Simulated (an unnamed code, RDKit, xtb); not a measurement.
# C3H6N2O2Si: ranking a sample of isomers

Which of a sample of isomers of C3H6N2O2Si is the most stable in the gas at 298.15 K, and what are its properties? The sample is small against all isomers, and the most stable one of this formula need not be in it.

The funnel: GFN2-xTB relaxations, single points with a density functional, relaxations at r2SCAN-D4/def2-SVP, harmonic vibrations (at GFN2-xTB), and a last energy at a higher level. All values are calculated.

## Step 1: Drawing up candidates

Isomers were taken from a list of plausible structures; this is a sample, not all of them. That gives 9 candidates.

```tsv
label	SMILES	spin
c160	C[SiH2]Oc1ncon1	singlet
c341	N[SiH2]Oc1cnco1	singlet
c350	COc1nnc([SiH3])o1	singlet
c409	C#C[Si@](N)(O)NC=O	singlet
c424	CC(=O)O[Si@H](N)C#N	singlet
c495	C[SiH2]Oc1ncno1	singlet
c749	N#C[Si@H](N)CC(=O)O	singlet
c888	[SiH3]OCc1ncno1	singlet
c960	[SiH3]OCc1ncon1	singlet
```

Candidates are built by distance geometry, with a force field where one applies, in up to four conformers (letters a to d).

## Step 2: Cheap relaxation of all starts

All 25 starts are relaxed the same way. One of them, c341c (taken from a list of plausible isomers, embedded by distance geometry and MMFF94), in full:

The input, start.xyz:

```xyz
14
c341c
C     -0.651507     0.716368    -0.843822
C     -0.886181     2.051982    -1.186168
C     -1.328682     1.872871     0.860624
N      0.462081    -2.800492    -2.094564
N     -1.306239     2.839019    -0.097278
O     -0.244425    -0.336599    -1.541157
O     -0.928077     0.637527     0.482328
Si    -0.061673    -1.822330    -0.887014
H      1.355160    -2.461713    -2.509634
H      0.696658    -3.713557    -1.737696
H     -1.403162    -2.346383    -0.419212
H      0.967235    -1.861211     0.135267
H     -0.769563     2.556067    -2.144826
H     -1.593985     2.009125     1.929023
```

Run with:

```
$ xtb start.xyz --gfn 2 --opt
```

What it wrote (excerpt; [...] marks lines left out):

```text
* xtb version 6.7.1
[...]
          :  # basis functions                  44          :
[...]
          :  # electrons                        44          :
[...]
          :  Hamiltonian                  GFN2-xTB          :
[...]
          :  net charge                          0          :
          :  unpaired electrons                  0          :
[...]
   *** convergence criteria satisfied after 13 iterations ***
[...]
   *** GEOMETRY OPTIMIZATION CONVERGED AFTER 19 ITERATIONS ***
[...]
   *** convergence criteria satisfied after 3 iterations ***
[...]
         ::                     SUMMARY                     ::
         :::::::::::::::::::::::::::::::::::::::::::::::::::::
         :: total energy             -25.264691221063 Eh    ::
         :: gradient norm              0.000744114480 Eh/a0 ::
         :: HOMO-LUMO gap              4.367737624810 eV    ::
         ::.................................................::
         :: SCC energy               -25.527788376905 Eh    ::
         :: -> isotropic ES            0.060975242224 Eh    ::
         :: -> anisotropic ES          0.002406883898 Eh    ::
         :: -> anisotropic XC          0.002436209963 Eh    ::
         :: -> dispersion             -0.009974606248 Eh    ::
         :: repulsion energy           0.263097155842 Eh    ::
         :: add. restraining           0.000000000000 Eh    ::
         :: total charge              -0.000000000000 e     ::
         :::::::::::::::::::::::::::::::::::::::::::::::::::::
[...]
        22        2.0000           -0.3878444             -10.5538 (HOMO)
        23                         -0.2273330              -6.1860 (LUMO)
[...]
     #   Z          covCN         q      C6AA      α(0)
     1   6          3.103     0.251    22.695     7.806
     2   6          3.103    -0.025    28.496     8.747
     3   6          3.190     0.164    24.033     7.997
     4   7          2.541    -0.391    30.159     8.156
     5   7          1.892    -0.247    27.296     7.745
     6   8          1.624    -0.352    19.950     6.029
     7   8          1.729    -0.236    17.903     5.713
     8  14          3.547     0.539    98.162    19.089
     9   1          0.861     0.177     1.232     1.739
    10   1          0.861     0.148     1.415     1.863
    11   1          0.920    -0.070     4.611     3.358
    12   1          0.917    -0.075     4.753     3.410
    13   1          0.927     0.057     2.239     2.340
    14   1          0.927     0.060     2.193     2.316
[...]
molecular dipole:
                 x           y           z       tot (Debye)
 q only:        0.433      -1.098      -0.004
   full:        0.642      -1.276       0.030       3.630
molecular quadrupole (traceless):
[...]
          | TOTAL ENERGY              -25.264691221063 Eh   |
          | GRADIENT NORM               0.000744114480 Eh/α |
          | HOMO-LUMO GAP               4.367737624810 eV   |
           -------------------------------------------------
[...]
```

## Step 3: Distinct minima at GFN2-xTB

25 of the 25 relaxations converged. 25 distinct structures remain, the lowest 22 here:

```tsv
label	start	SMILES after	spin	energy (kcal/mol)
c341c	drawn	N[SiH2]Oc1cnco1	singlet	0.0
c341a	drawn	N[SiH2]Oc1cnco1	singlet	1.6
c341d	drawn	N[SiH2]Oc1cnco1	singlet	2.3
c341b	drawn	N[SiH2]Oc1cnco1	singlet	2.5
c495a	drawn	C[SiH2]Oc1ncno1	singlet	26.8
c495b	drawn	C[SiH2]Oc1ncno1	singlet	27.1
c424d	drawn	CC(=O)O[Si@H](N)C#N	singlet	29.0
c160a	drawn	C[SiH2]Oc1ncon1	singlet	30.2
c160b	drawn	C[SiH2]Oc1ncon1	singlet	30.4
c424a	drawn	CC(=O)O[Si@H](N)C#N	singlet	30.5
c424b	drawn	CC(=O)O[Si@H](N)C#N	singlet	32.2
c424c	drawn	CC(=O)O[Si@H](N)C#N	singlet	32.5
c888c	drawn	[SiH3]OCc1ncno1	singlet	36.3
c888b	drawn	[SiH3]OCc1ncno1	singlet	36.3
c960a	drawn	[SiH3]OCc1ncon1	singlet	36.9
c960b	drawn	[SiH3]OCc1ncon1	singlet	37.3
c888a	drawn	[SiH3]OCc1ncno1	singlet	37.7
c960c	drawn	[SiH3]OCc1ncon1	singlet	38.5
c409a	drawn	C#C[Si@](N)(O)NC=O	singlet	40.9
c409b	drawn	C#C[Si@](N)(O)NC=O	singlet	41.9
c350a	drawn	COc1nnc([SiH3])o1	singlet	52.3
c749c	drawn	N#C[Si@H](N)CC(=O)O	singlet	62.0
```

## Step 4: Screening with a density functional

A choice of the minima (the low ones first, few conformers of a pattern, up to a cap) and the lowest that fell apart get a single point at r2SCAN-D4/def2-SVP on the tight-binding geometry, and one at HF/STO-3G for comparison. The lowest singlets are also tried as triplets at the same geometry (label ending in t). Within 30 kcal/mol but not screened, among others: c341d, c341b. The first, c341c:

The input, input.yaml:

```yaml
crystal:
  periodic: [false, false, false]
  atoms:
    - {symbol: C, position_ang: [-0.601916, 0.699477, -0.776891]}
    - {symbol: C, position_ang: [-0.787745, 1.981087, -1.204255]}
    - {symbol: C, position_ang: [-1.390340, 1.883753, 0.817996]}
    - {symbol: "N", position_ang: [0.462758, -2.733583, -2.107737]}
    - {symbol: N, position_ang: [-1.291643, 2.710128, -0.161847]}
    - {symbol: O, position_ang: [-0.148180, -0.366725, -1.389229]}
    - {symbol: O, position_ang: [-0.986869, 0.628971, 0.521375]}
    - {symbol: Si, position_ang: [-0.001716, -1.866532, -0.707362]}
    - {symbol: H, position_ang: [1.021575, -2.275902, -2.809710]}
    - {symbol: H, position_ang: [0.717671, -3.701363, -2.021068]}
    - {symbol: H, position_ang: [-1.297811, -2.357590, -0.253748]}
    - {symbol: H, position_ang: [0.959902, -1.769391, 0.395642]}
    - {symbol: H, position_ang: [-0.599908, 2.415191, -2.161956]}
    - {symbol: H, position_ang: [-1.748138, 2.093150, 1.804661]}
basis:
  gaussian: {orbitals: def2-SVP}
hamiltonian: {xc: {name: r2SCAN}, dispersion: d4}
scf: {lower_state_search: off}
```

Run with:

```
$ dft run input.yaml --threads 4 --pin off --max-ram 7830MiB --events-out events.jsonl --progress --plain --runs-dir runs
```

What it wrote (excerpt; [...] marks lines left out):

```text
Warning: RAYON_NUM_THREADS=4 ignored (pool sized by the plan → 4); use --threads N
Functional definition: r2SCAN
  name "r2SCAN"
[...]
1648 factors; their error is unknown
[...]
mean field -18144.65946980 eV, -666.8039366231 hartree, gradient 4.6e-6 eV, S^2 0.000000; 0 other end points of the search recorded, 0 dependent functions left out
reference -18144.65948123 eV, -666.8039370434 hartree; 34, 34 occupied and 112, 112 virtual orbitals, 1648 factors
Total energy: -18144.75201584 eV, -666.8073376275 hartree
Checks for a lower state left out: stability, starts, cluster_reference, orbital_swaps, neighbouring_geometries, increment
```

Run time: 1.8 s. Hardware: 4 threads of Arm Neoverse V2, shared host; peak memory 0.2 GiB.

Relative energies in kcal/mol, each column from its lowest structure that stays in one piece:

```tsv
label	SMILES	spin	GFN2-xTB	HF/STO-3G	r2SCAN-D4/def2-SVP
c424d	CC(=O)O[Si@H](N)C#N	singlet	29.0	0.0	0.0
c341a	N[SiH2]Oc1cnco1	singlet	1.6	19.7	26.8
c341c	N[SiH2]Oc1cnco1	singlet	0.0	18.4	27.3
c495a	C[SiH2]Oc1ncno1	singlet	26.8	13.3	48.5
c495b	C[SiH2]Oc1ncno1	singlet	27.1	15.1	50.6
c424dt	CC(=O)O[Si@H](N)C#N	triplet	–	–	119.8
c341at	N[SiH2]Oc1cnco1	triplet	–	–	122.2
```

Measured from c424d, GFN2-xTB misplaces c341c by 56 kcal/mol against r2SCAN-D4/def2-SVP, so minima dropped on its energies alone could hide the lowest isomer.

## Step 5: Third filter: density-functional geometries

3 candidates are relaxed at r2SCAN-D4/def2-SVP (chosen among the lowest in one piece, one conformer a pattern). The first, c424d:

The input, input.yaml:

```yaml
crystal:
  periodic: [false, false, false]
  atoms:
    - {symbol: C, position_ang: [2.093604, 0.520077, 1.675898]}
    - {symbol: C, position_ang: [1.688785, 0.582794, 0.231352]}
    - {symbol: C, position_ang: [-0.757027, -2.168477, -1.384104]}
    - {symbol: "N", position_ang: [-0.481538, 0.583649, -2.170570]}
    - {symbol: "N", position_ang: [-1.480556, -3.045307, -1.256618]}
    - {symbol: O, position_ang: [1.919715, 1.498067, -0.512782]}
    - {symbol: O, position_ang: [1.029272, -0.502265, -0.154014]}
    - {symbol: Si, position_ang: [0.442817, -0.770051, -1.681811]}
    - {symbol: H, position_ang: [2.724241, -0.352243, 1.833552]}
    - {symbol: H, position_ang: [1.204075, 0.405790, 2.291558]}
    - {symbol: H, position_ang: [2.627925, 1.423515, 1.953338]}
    - {symbol: H, position_ang: [1.555866, -1.247133, -2.501474]}
    - {symbol: H, position_ang: [-1.026034, 0.562599, -3.016852]}
    - {symbol: H, position_ang: [-0.079590, 1.498040, -2.023136]}
basis:
  gaussian:
    orbitals: def2-SVP
hamiltonian:
  xc: r2scan
  dispersion: d4
scf:
  lower_state_search: "off"
relax:
  f_tol: 0.006
```

Run with:

```
$ dft run input.yaml --threads 4 --pin off --max-ram 7830MiB --events-out events.jsonl --progress --plain --runs-dir runs
```

What it wrote (excerpt; [...] marks lines left out):

```text
Warning: RAYON_NUM_THREADS=4 ignored (pool sized by the plan → 4); use --threads N
[...]
Functional definition: r2SCAN
  name "r2SCAN"
[...]
1648 factors; their error is unknown
[...]
mean field -18145.84685059 eV, -666.8475720623 hartree, gradient 6.4e-6 eV, S^2 0.000000; 0 other end points of the search recorded, 0 dependent functions left out
[...]
reference -18145.84686135 eV, -666.8475724578 hartree; 34, 34 occupied and 112, 112 virtual orbitals, 1648 factors
relax step   1: F+E_penalty+E_count = -18145.93757790 eV  Δ(F+E_penalty+E_count) = +0.000e0 eV  max|allowed force component| = 2.003e0 eV/Å  Δτ_max = 0.0000 Å  (21 SCF iters, accepted)
[...]
relax step   5: F+E_penalty+E_count = -18146.11231076 eV  Δ(F+E_penalty+E_count) = -1.960e-2 eV  max|allowed force component| = 7.766e-1 eV/Å  Δτ_max = 0.1998 Å  (29 SCF iters, accepted)
[...]
Atom 5 at     2.036653     1.183295    -0.636301 Å, force    -0.001796    -0.002243     0.003463 eV/Å
Atom 6 at     0.868434    -0.584579     0.039527 Å, force    -0.002139    -0.002390    -0.003305 eV/Å
Atom 7 at     0.466022    -0.710623    -1.635577 Å, force    -0.004761     0.002983     0.003822 eV/Å
Atom 8 at     2.644887    -0.335133     2.009169 Å, force    -0.000252     0.000466     0.001652 eV/Å
Atom 9 at     1.218347     0.651989     2.343295 Å, force    -0.001296    -0.000185    -0.001425 eV/Å
Atom 10 at     2.752803     1.455656     1.834423 Å, force    -0.000017    -0.000775    -0.000069 eV/Å
Atom 11 at     1.696272    -1.086004    -2.357866 Å, force     0.003675    -0.001690    -0.002172 eV/Å
Atom 12 at    -1.443203     0.564812    -2.325081 Å, force    -0.000235     0.002191    -0.000361 eV/Å
Atom 13 at    -0.019339     1.481487    -2.438439 Å, force    -0.001220    -0.001075     0.000732 eV/Å
Dipole moment:     0.200337     0.642818     0.283407 e Å
Checks for a lower state left out: stability, starts, cluster_reference, orbital_swaps, neighbouring_geometries, increment
```

Run time: 38 s. Hardware: 4 threads of Arm Neoverse V2, shared host; peak memory 0.21 GiB.

Energy change by step (eV): 0.0000, -0.0987, -0.1243, -0.1551, -0.1747, -0.1876, -0.2062, -0.2158, -0.2088, -0.2204, -0.2245, -0.1742, -0.2272, -0.2278, -0.2281, -0.2283, -0.2283, -0.2284.

After the run. Bond lengths: C1–C2 1.495 Å, C3–N5 1.164 Å, C2–O6 1.217 Å, C2–O7 1.344 Å, C3–Si8 1.860 Å, N4–Si8 1.696 Å, O7–Si8 1.727 Å, C1–H9 1.101 Å, C1–H10 1.100 Å, C1–H11 1.096 Å, Si8–H12 1.475 Å, N4–H13 1.014 Å, N4–H14 1.014 Å. Some angles: C1–C2–O6 125.8°, C1–C2–O7 113.8°, O6–C2–O7 120.4°, N5–C3–Si8 178.7°, C2–O7–Si8 111.6°, C3–Si8–N4 105.1°, C3–Si8–O7 100.8°, N4–Si8–O7 116.9°, C2–C1–H9 109.3°, C2–C1–H10 109.6°.

## Step 6: The relaxed candidates

```tsv
label	spin	r2SCAN-D4/def2-SVP (kcal/mol)	r2SCAN-D4/def2-SVP, relaxed (kcal/mol)	time
c424d	singlet	0.0	0.0	38 s
c341a	singlet	26.8	25.7	63 s
c495a	singlet	48.5	49.7	20 s
```

c424d: Bond lengths: C1–C2 1.495 Å, C3–N5 1.164 Å, C2–O6 1.217 Å, C2–O7 1.344 Å, C3–Si8 1.860 Å, N4–Si8 1.696 Å, O7–Si8 1.727 Å, C1–H9 1.101 Å, C1–H10 1.100 Å, C1–H11 1.096 Å, Si8–H12 1.475 Å, N4–H13 1.014 Å, N4–H14 1.014 Å. Some angles: C1–C2–O6 125.8°, C1–C2–O7 113.8°, O6–C2–O7 120.4°, N5–C3–Si8 178.7°, C2–O7–Si8 111.6°, C3–Si8–N4 105.1°, C3–Si8–O7 100.8°, N4–Si8–O7 116.9°, C2–C1–H9 109.3°, C2–C1–H10 109.6°.

c341a: Bond lengths: C1–C2 1.372 Å, C2–N5 1.385 Å, C3–N5 1.292 Å, C1–O6 1.323 Å, C1–O7 1.359 Å, C3–O7 1.364 Å, N4–Si8 1.708 Å, O6–Si8 1.709 Å, N4–H9 1.015 Å, N4–H10 1.014 Å, Si8–H11 1.480 Å, Si8–H12 1.486 Å, C2–H13 1.088 Å, C3–H14 1.089 Å. Some angles: C1–C2–N5 108.5°, C2–C1–O6 136.1°, C2–C1–O7 108.0°, O6–C1–O7 115.9°, C2–N5–C3 104.9°, N5–C3–O7 114.2°, C1–O6–Si8 124.3°, C1–O7–C3 104.4°, N4–Si8–O6 115.3°, C1–C2–H13 128.6°.

c495a: Bond lengths: C2–N4 1.309 Å, C3–N4 1.366 Å, C3–N5 1.309 Å, C2–O6 1.304 Å, C2–O7 1.334 Å, N5–O7 1.407 Å, C1–Si8 1.857 Å, O6–Si8 1.731 Å, C1–H9 1.100 Å, C1–H10 1.102 Å, C1–H11 1.101 Å, Si8–H12 1.487 Å, Si8–H13 1.485 Å, C3–H14 1.091 Å. Some angles: C2–N4–C3 101.2°, N4–C2–O6 128.5°, N4–C2–O7 114.1°, O6–C2–O7 117.4°, N4–C3–N5 115.8°, C3–N5–O7 102.7°, C2–O6–Si8 121.8°, C2–O7–N5 106.2°, C1–Si8–O6 110.2°, N4–C3–H14 123.7°.

## Step 7: Harmonic analysis of the finalists

The lowest few in one piece go on as finalists. In this search the thermal terms come from GFN2-xTB at its own nearest minimum. The first, c424d:

The input, start.xyz:

```xyz
14
c424d
C      2.110641     0.577538     1.703835
C      1.693486     0.450655     0.273347
C     -0.699853    -2.159618    -1.605502
N     -0.429760     0.562967    -2.307743
N     -1.433835    -3.063387    -1.612751
O      2.036653     1.183295    -0.636301
O      0.868434    -0.584579     0.039527
Si     0.466022    -0.710623    -1.635577
H      2.644887    -0.335133     2.009169
H      1.218347     0.651989     2.343295
H      2.752803     1.455656     1.834423
H      1.696272    -1.086004    -2.357866
H     -1.443203     0.564812    -2.325081
H     -0.019339     1.481487    -2.438439
```

Run with:

```
$ xtb start.xyz --gfn 2 --ohess tight
```

What it wrote (excerpt; [...] marks lines left out):

```text
* xtb version 6.7.1
[...]
          :  # basis functions                  44          :
[...]
          :  # electrons                        44          :
[...]
          :  Hamiltonian                  GFN2-xTB          :
[...]
          :  net charge                          0          :
          :  unpaired electrons                  0          :
[...]
   *** convergence criteria satisfied after 13 iterations ***
[...]
   *** GEOMETRY OPTIMIZATION CONVERGED AFTER 30 ITERATIONS ***
[...]
   *** convergence criteria satisfied after 3 iterations ***
[...]
         ::                     SUMMARY                     ::
         :::::::::::::::::::::::::::::::::::::::::::::::::::::
         :: total energy             -25.218429910342 Eh    ::
         :: gradient norm              0.000402162582 Eh/a0 ::
         :: HOMO-LUMO gap              4.188022730080 eV    ::
         ::.................................................::
         :: SCC energy               -25.532752031277 Eh    ::
         :: -> isotropic ES            0.079361032819 Eh    ::
         :: -> anisotropic ES         -0.000430004948 Eh    ::
         :: -> anisotropic XC          0.014896185109 Eh    ::
         :: -> dispersion             -0.009444337682 Eh    ::
         :: repulsion energy           0.314322120936 Eh    ::
         :: add. restraining           0.000000000000 Eh    ::
         :: total charge              -0.000000000000 e     ::
         :::::::::::::::::::::::::::::::::::::::::::::::::::::
[...]
        22        2.0000           -0.4085793             -11.1180 (HOMO)
        23                         -0.2546721              -6.9300 (LUMO)
[...]
molecular dipole:
                 x           y           z       tot (Debye)
 q only:        0.173       0.344      -0.167
   full:        0.614       0.742      -0.054       2.452
molecular quadrupole (traceless):
[...]
          | TOTAL ENERGY              -25.218429910336 Eh   |
          | TOTAL ENTHALPY            -25.113926108610 Eh   |
          | TOTAL FREE ENERGY         -25.162102913514 Eh   |
          | GRADIENT NORM               0.000402298583 Eh/α |
[...]
```

## Step 8: Zero-point energy and free-energy terms

As xtb prints them, at 298.15 K, with its own treatment of low modes:

```tsv
label	SMILES	spin	lowest mode (cm⁻¹)	zero-point (kcal/mol)	G − E (kcal/mol)
c424d	CC(=O)O[Si@H](N)C#N	singlet	33	58.3	35.3
c341a	N[SiH2]Oc1cnco1	singlet	38	58.7	37.5
c495a	C[SiH2]Oc1ncno1	singlet	48	58.6	37.1
```

## Step 9: The final energy

Each finalist gets a single point at CCSD(T)/def2-SVP + MP2/def2-TZVPP - MP2/def2-SVP.

c424d, CCSD(T)/def2-SVP:

The input, input.yaml:

```yaml
crystal:
  periodic: [false, false, false]
  atoms:
    - {symbol: C, position_ang: [2.110641, 0.577538, 1.703835]}
    - {symbol: C, position_ang: [1.693486, 0.450655, 0.273347]}
    - {symbol: C, position_ang: [-0.699853, -2.159618, -1.605502]}
    - {symbol: N, position_ang: [-0.429760, 0.562967, -2.307743]}
    - {symbol: "N", position_ang: [-1.433835, -3.063387, -1.612751]}
    - {symbol: O, position_ang: [2.036653, 1.183295, -0.636301]}
    - {symbol: O, position_ang: [0.868434, -0.584579, 0.039527]}
    - {symbol: Si, position_ang: [0.466022, -0.710623, -1.635577]}
    - {symbol: H, position_ang: [2.644887, -0.335133, 2.009169]}
    - {symbol: H, position_ang: [1.218347, 0.651989, 2.343295]}
    - {symbol: H, position_ang: [2.752803, 1.455656, 1.834423]}
    - {symbol: H, position_ang: [1.696272, -1.086004, -2.357866]}
    - {symbol: H, position_ang: [-1.443203, 0.564812, -2.325081]}
    - {symbol: H, position_ang: [-0.019339, 1.481487, -2.438439]}
basis:
  gaussian:
    orbitals: def2-SVP
magnetization:
  spin_polarized: false
correlation:
  method: ccsd_t
  frozen_orbitals: {O: 1, C: 1, Si: 5, "N": 1, H: 0}
```

Run with:

```
$ dft run input.yaml --threads 4 --pin off --max-ram 7830MiB --events-out events.jsonl --progress --plain --runs-dir runs
```

What it wrote (excerpt; [...] marks lines left out):

```text
Warning: RAYON_NUM_THREADS=4 ignored (pool sized by the plan → 4); use --threads N
Functional definition: HF
  name "HF"
[...]
1458 factors; integrals over basis functions are off by at most 1.4e-3 eV
[...]
mean field -18078.65615934 eV, -664.3783597024 hartree, gradient 3.0e-6 eV, S^2 0.000000; 0 other end points of the search recorded, 0 dependent functions left out
12 core orbitals not correlated: weight in the atoms' cores, before any rotation towards them, 1.000 or more for the frozen orbitals, at most 0.000 for the correlated occupied ones
reference -18078.65615934 eV, -664.3783597024 hartree; 22, 22 occupied and 112, 112 virtual orbitals, 1458 factors
second order -31.77441222 eV of doubles, -0.00000000 eV of singles
cycle   1  -31.78643696 eV  change   -1.2e-2 eV  update   1.5e-1
[...]
cycle   9  -32.96774203 eV  change   -2.6e-5 eV  update   2.9e-5
perturbative correction -1.11956400 eV, -0.0411432180 hartree
Total energy: -18112.74346537 eV, -665.6310450937 hartree
```

Run time: 32 s. Hardware: 4 threads of Arm Neoverse V2, shared host; peak memory 1.3 GiB.

(Continued in part 2 of 2.)
